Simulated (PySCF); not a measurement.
# C₅H₂NO₂−: a tour of settings

Aim: see how C₅H₂NO₂− (`N#Cc1ccc([O-])o1`) answers to the choice of functional, basis, grid and SCF options.

Programs: PySCF 2.14.0, with density-fitted response routines of our own. Each step states its level of theory. These are calculated values for one molecule, in the gas phase or a continuum, unless marked as measured. Atoms are numbered from 0 throughout.

## Step 1: The starting structure

10 atoms, charge -1, multiplicity 1; geometry from: GFN2-xTB.

Bonds of the start (Å): N0–C1 1.16, C1–C2 1.37, C2–C3 1.39, C3–C4 1.38, C4–C5 1.42, C5–O6 1.23, C5–O7 1.38, O7–C2 1.39, C3–H8 1.08, C4–H9 1.07.

## Step 2: J couplings: PBE0/IGLO-II in tetrahydrofuran

Job settings and geometry (Å):

```
{"job": {"kind": "j", "xc": "PBE0", "basis": "IGLO-II", "solvent": "tetrahydrofuran"}, "charge": -1, "multiplicity": 1}
N      3.366523    -0.358852    -0.121849
C      2.206241    -0.315512    -0.088295
C      0.838439    -0.193443    -0.041707
C      0.064086     0.953656     0.078469
C     -1.262456     0.563751     0.079554
C     -1.297822    -0.849076    -0.041466
O     -2.239246    -1.642862    -0.084488
O      0.005011    -1.298732    -0.115041
H      0.457622     1.953418     0.156032
H     -2.129514     1.192307     0.156262
```

With the program's defaults for keys left out, this is: PBE0/IGLO-II indirect spin-spin coupling, non-relativistic, IEF-PCM tetrahydrofuran.

The run is started by

```
$ OMP_NUM_THREADS=1 python probes_run.py task.json out
```

This one command runs all jobs of the session in turn.

Log:

```text
coarse grid: 9904 points
cycle   1  E = -396.5286292703  dE =  1.573e+00  |g| = 9.517e-01  |ddm| = 3.085e+00
cycle   2  E = -396.1464394756  dE =  3.822e-01  |g| = 1.702e+00  |ddm| = 2.148e+00
cycle   3  E = -396.6846419635  dE = -5.382e-01  |g| = 2.760e-01  |ddm| = 1.572e+00
cycle   4  E = -396.6993419230  dE = -1.470e-02  |g| = 9.564e-02  |ddm| = 2.335e-01
cycle   5  E = -396.7007387905  dE = -1.397e-03  |g| = 3.243e-02  |ddm| = 6.408e-02
cycle   6  E = -396.7009341142  dE = -1.953e-04  |g| = 1.044e-02  |ddm| = 2.592e-02
cycle   7  E = -396.7009553204  dE = -2.121e-05  |g| = 3.766e-03  |ddm| = 8.537e-03
cycle   8  E = -396.7009576870  dE = -2.367e-06  |g| = 1.379e-03  |ddm| = 2.775e-03
final grid: 100192 points
cycle   9  E = -396.6967735381  dE = -5.229e-05  |g| = 1.323e-02  |ddm| = 2.297e-02
cycle  10  E = -396.6967225189  dE =  5.102e-05  |g| = 2.119e-02  |ddm| = 2.042e-02
cycle  11  E = -396.6968029969  dE = -8.048e-05  |g| = 1.382e-03  |ddm| = 1.392e-02
cycle  12  E = -396.6968032824  dE = -2.856e-07  |g| = 7.110e-04  |ddm| = 1.299e-03
cycle  13  E = -396.6968033737  dE = -9.131e-08  |g| = 2.140e-04  |ddm| = 5.048e-04
cycle  14  E = -396.6968033839  dE = -1.022e-08  |g| = 5.926e-05  |ddm| = 1.703e-04
cycle  15  E = -396.6968033847  dE = -7.858e-10  |g| = 9.666e-06  |ddm| = 4.577e-05
converged SCF energy = -396.6968033847

Indirect spin-spin couplings (Hz)
  i      j    bonds     total        FC       PSO       DSO        SD
  0 N    1 C    1    -19.122   -15.078     0.977    -0.018    -5.004
  0 N    2 C    2      3.253     1.168     1.420     0.057     0.608
  0 N    3 C    3     -0.649    -0.558     0.294     0.032    -0.417
  0 N    4 C    4     -0.847    -0.129    -0.262     0.035    -0.490
  0 N    5 C    4     -0.748    -0.010    -0.382     0.032    -0.389
  0 N    6 O    5      1.255     0.090     0.438    -0.016     0.742
  0 N    7 O    3      0.079     0.214     0.196    -0.016    -0.315
  0 N    8 H    4      0.341     0.193     0.073     0.075    -0.000
  1 C    2 C    1    126.325   129.192    -3.205     0.338         -
  1 C    3 C    2      6.994     6.809     0.181     0.003         -
  1 C    4 C    3      1.998     1.806     0.263    -0.071         -
  1 C    5 C    3      4.920     4.740     0.241    -0.062         -
  1 C    7 O    2    -11.839   -11.899     0.077    -0.016         -
  1 C    8 H    3      1.896     1.839     0.017     0.040         -
  1 C    9 H    4      1.222     1.176     0.387    -0.341         -
  2 C    3 C    1     67.875    73.748    -6.191     0.318         -
  2 C    4 C    2      0.278     0.044     0.194     0.040         -
  2 C    5 C    2      7.900     7.828     0.019     0.053         -
  2 C    6 O    3     -0.152    -0.640     0.422     0.066         -
  2 C    7 O    1     20.216    18.095     2.293    -0.172         -
  2 C    8 H    2      6.845     7.895    -0.827    -0.223         -
  2 C    9 H    3      8.802     8.780     0.524    -0.502         -
  3 C    4 C    1     59.719    65.499    -6.033     0.253         -
  3 C    5 C    2      4.363     4.610    -0.302     0.055         -
  3 C    6 O    3     -0.059    -0.244     0.121     0.065         -
  3 C    7 O    2      0.980    -0.761     1.737     0.004         -
  3 C    8 H    1    158.308   157.620    -0.277     0.965         -
  3 C    9 H    2      4.185     5.195    -0.607    -0.403         -
  4 C    5 C    1     79.887    84.319    -4.784     0.352         -
  4 C    6 O    2     -1.826    -3.816     1.949     0.041         -
  4 C    7 O    2     -6.368    -7.202     0.833     0.002         -
  4 C    8 H    2      2.446     3.377    -0.529    -0.402         -
  4 C    9 H    1    163.211   161.727     0.461     1.023         -
  5 C    6 O    1     28.373    18.920     9.579    -0.126         -
  5 C    7 O    1     31.472    25.140     6.518    -0.187         -
  5 C    8 H    3     10.391    10.556     0.283    -0.447         -
  5 C    9 H    2      7.127     7.963    -0.695    -0.141         -
  6 O    8 H    4     -0.207    -0.406    -0.058     0.257         -
  6 O    9 H    3      0.684     0.224     0.349     0.111         -
  7 O    8 H    3      0.603     0.257     0.033     0.314         -
  7 O    9 H    3     -1.984    -2.073    -0.230     0.319         -
  8 H    9 H    3      4.018     4.275     0.724    -0.981         -
```

Wall time 24 s (1 thread of Intel Xeon Platinum 8488C, shared host); peak memory 0.79 GiB.

A choice of the couplings up to four bonds, sorted by the number of bonds; isotopes 13C, 1H, 15N, 17O:

| pair | bonds | J (Hz) | Fermi contact (Hz) | dihedral (°) |
| --- | --- | --- | --- | --- |
| C4–H9 | 1 | 163.2 | 161.7 | – |
| C3–H8 | 1 | 158.3 | 157.6 | – |
| C1–C2 | 1 | 126.3 | 129.2 | – |
| C4–C5 | 1 | 79.9 | 84.3 | – |
| C2–C3 | 1 | 67.9 | 73.7 | – |
| C3–C4 | 1 | 59.7 | 65.5 | – |
| C5–O7 | 1 | 31.5 | 25.1 | – |
| C5–O6 | 1 | 28.4 | 18.9 | – |
| C2–O7 | 1 | 20.2 | 18.1 | – |
| C1–O7 | 2 | -11.8 | -11.9 | – |
| C2–C5 | 2 | 7.9 | 7.8 | – |
| C5–H9 | 2 | 7.1 | 8.0 | – |
| C1–C3 | 2 | 7.0 | 6.8 | – |
| C2–H8 | 2 | 6.8 | 7.9 | – |
| C4–O7 | 2 | -6.4 | -7.2 | – |
| C3–C5 | 2 | 4.4 | 4.6 | – |
| C3–H9 | 2 | 4.2 | 5.2 | – |
| N0–C2 | 2 | 3.3 | 1.2 | – |
| C5–H8 | 3 | 10.4 | 10.6 | -180 |
| C2–H9 | 3 | 8.8 | 8.8 | -180 |
| C1–C5 | 3 | 4.9 | 4.7 | 180 |
| H8–H9 | 3 | 4.0 | 4.3 | 0 |
| C1–C4 | 3 | 2.0 | 1.8 | -180 |
| O7–H9 | 3 | -2.0 | -2.1 | 180 |
| C1–H8 | 3 | 1.9 | 1.8 | 0 |
| C1–H9 | 4 | 1.2 | 1.2 | – |

The spin-dipole term was solved for some atoms only; pairs without it lack that part.

The response was solved for the nuclei of C, H, N alone, so couplings that need other nuclei can be missing.

Quadrupole couplings from the field gradients of the same density:

| atom | isotope | eQq/h (MHz) | η |
| --- | --- | --- | --- |
| O7 | 17O | -9.378 | 0.43 |
| O6 | 17O | 7.369 | 0.79 |
| N0 | 14N | 3.498 | 0.97 |

## Step 3: Spin-spin couplings: KT2/MINI

Same as in step 2 but for these lines:

```diff
@@ -1,2 +1,2 @@
-{"job": {"kind": "j", "xc": "PBE0", "basis": "IGLO-II", "solvent": "tetrahydrofuran"}, "charge": -1, "multiplicity": 1}
+{"job": {"kind": "j", "xc": "KT2", "basis": "MINI", "scf": {"max_cycle": 64}}, "charge": -3, "multiplicity": 1}
 N      3.366523    -0.358852    -0.121849
```

With the program's defaults for keys left out, this is: KT2/MINI indirect spin-spin coupling, non-relativistic, gas phase.

Log:

```text
final grid: 100192 points
cycle   1  E = -399.5833721376  dE =  2.460e+00  |g| = 7.097e-01  |ddm| = 6.234e+00
cycle   2  E = -399.3094391405  dE =  2.739e-01  |g| = 1.241e+00  |ddm| = 2.891e+00
cycle   3  E = -399.6541074607  dE = -3.447e-01  |g| = 5.040e-01  |ddm| = 2.534e+00
cycle   4  E = -399.7355048774  dE = -8.140e-02  |g| = 2.434e-01  |ddm| = 1.945e+00
cycle   5  E = -399.7613177298  dE = -2.581e-02  |g| = 6.833e-02  |ddm| = 7.079e-01
cycle   6  E = -399.7622434762  dE = -9.257e-04  |g| = 3.596e-02  |ddm| = 1.708e-01
cycle   7  E = -399.7626627839  dE = -4.193e-04  |g| = 2.059e-02  |ddm| = 1.478e-01
cycle   8  E = -399.7628411891  dE = -1.784e-04  |g| = 1.475e-03  |ddm| = 4.950e-02
cycle   9  E = -399.7628418359  dE = -6.468e-07  |g| = 7.126e-04  |ddm| = 3.697e-03
cycle  10  E = -399.7628419794  dE = -1.435e-07  |g| = 2.072e-04  |ddm| = 1.295e-03
cycle  11  E = -399.7628419972  dE = -1.775e-08  |g| = 3.181e-05  |ddm| = 5.975e-04
cycle  12  E = -399.7628419976  dE = -4.188e-10  |g| = 5.355e-06  |ddm| = 9.061e-05
converged SCF energy = -399.7628419976

Indirect spin-spin couplings (Hz)
  i      j    bonds     total        FC       PSO       DSO        SD
  0 N    1 C    1    -62.937     4.413    33.014    -0.096  -100.268
  0 N    2 C    2    -19.496     1.846    10.292     0.044   -31.679
  0 N    3 C    3     20.285    -0.210    -6.848     0.026    27.316
  0 N    4 C    4     -3.418     0.088     1.250     0.032    -4.788
  0 N    5 C    4     -6.209    -0.060     2.252     0.029    -8.430
  0 N    6 O    5      3.992     0.044    -1.742    -0.014     5.705
  0 N    7 O    3    -38.374     0.097    11.685    -0.013   -50.143
  0 N    8 H    4      8.244     0.071    -0.072     0.059     8.187
  0 N    9 H    5      0.306    -0.060     0.143     0.119     0.104
  1 C    2 C    1     41.905    53.033   -11.517     0.389         -
  1 C    3 C    2      8.741     2.459     6.266     0.016         -
  1 C    4 C    3     -0.896     0.441    -1.269    -0.067         -
  1 C    5 C    3      0.075     2.439    -2.304    -0.059         -
  1 C    6 O    4      1.999     0.011     1.951     0.037         -
  1 C    7 O    2    -14.608    -4.656    -9.928    -0.024         -
  1 C    8 H    3     -0.002    -0.202     0.136     0.063         -
  2 C    3 C    1     42.832    43.028    -0.565     0.369         -
  2 C    4 C    2      1.102     1.373    -0.326     0.055         -
  2 C    5 C    2     -0.296     0.117    -0.481     0.068         -
  2 C    6 O    3      0.978     0.903     0.018     0.057         -
  2 C    7 O    1      9.465    14.918    -5.233    -0.220         -
  2 C    8 H    2      1.028     1.626    -0.464    -0.134         -
  2 C    9 H    3      4.298     4.795    -0.042    -0.456         -
  3 C    4 C    1     37.524    39.301    -2.088     0.311         -
  3 C    5 C    2      6.333     3.946     2.317     0.071         -
  3 C    6 O    3     -2.717    -0.452    -2.321     0.056         -
  3 C    7 O    2      2.495     0.398     2.112    -0.015         -
  3 C    8 H    1     81.732    78.666     1.529     1.538         -
  3 C    9 H    2      0.697     1.535    -0.545    -0.293         -
  4 C    5 C    1     40.122    44.974    -5.238     0.386         -
  4 C    6 O    2      3.291    -1.053     4.319     0.025         -
  4 C    7 O    2     -3.077    -2.709    -0.354    -0.015         -
  4 C    8 H    2      0.616     1.324    -0.400    -0.308         -
  4 C    9 H    1     76.419    73.540     1.380     1.498         -
  5 C    6 O    1     32.630    25.530     7.317    -0.216         -
  5 C    7 O    1     21.002    20.203     1.029    -0.230         -
  5 C    8 H    3      3.500     3.665     0.245    -0.411         -
  5 C    9 H    2     -0.283     0.575    -0.793    -0.066         -
  6 O    8 H    4      0.497     0.458    -0.196     0.234         -
  6 O    9 H    3      1.395     0.743     0.577     0.074         -
  7 O    8 H    3      0.813     1.253    -0.713     0.272         -
  7 O    9 H    3      1.096     0.543     0.276     0.277         -
  8 H    9 H    3      0.002     0.689     0.063    -0.750         -
```

Wall time 5.2 s (1 thread of Intel Xeon Platinum 8488C, shared host).

A normal end doesn't make this result sound: the charge was changed to -3, at the geometry of the original; the basis MINI is minimal; the reference is near a triplet instability, so Fermi-contact and spin-dipole terms are unreliable.

(Part 1 of 2 ends here.)
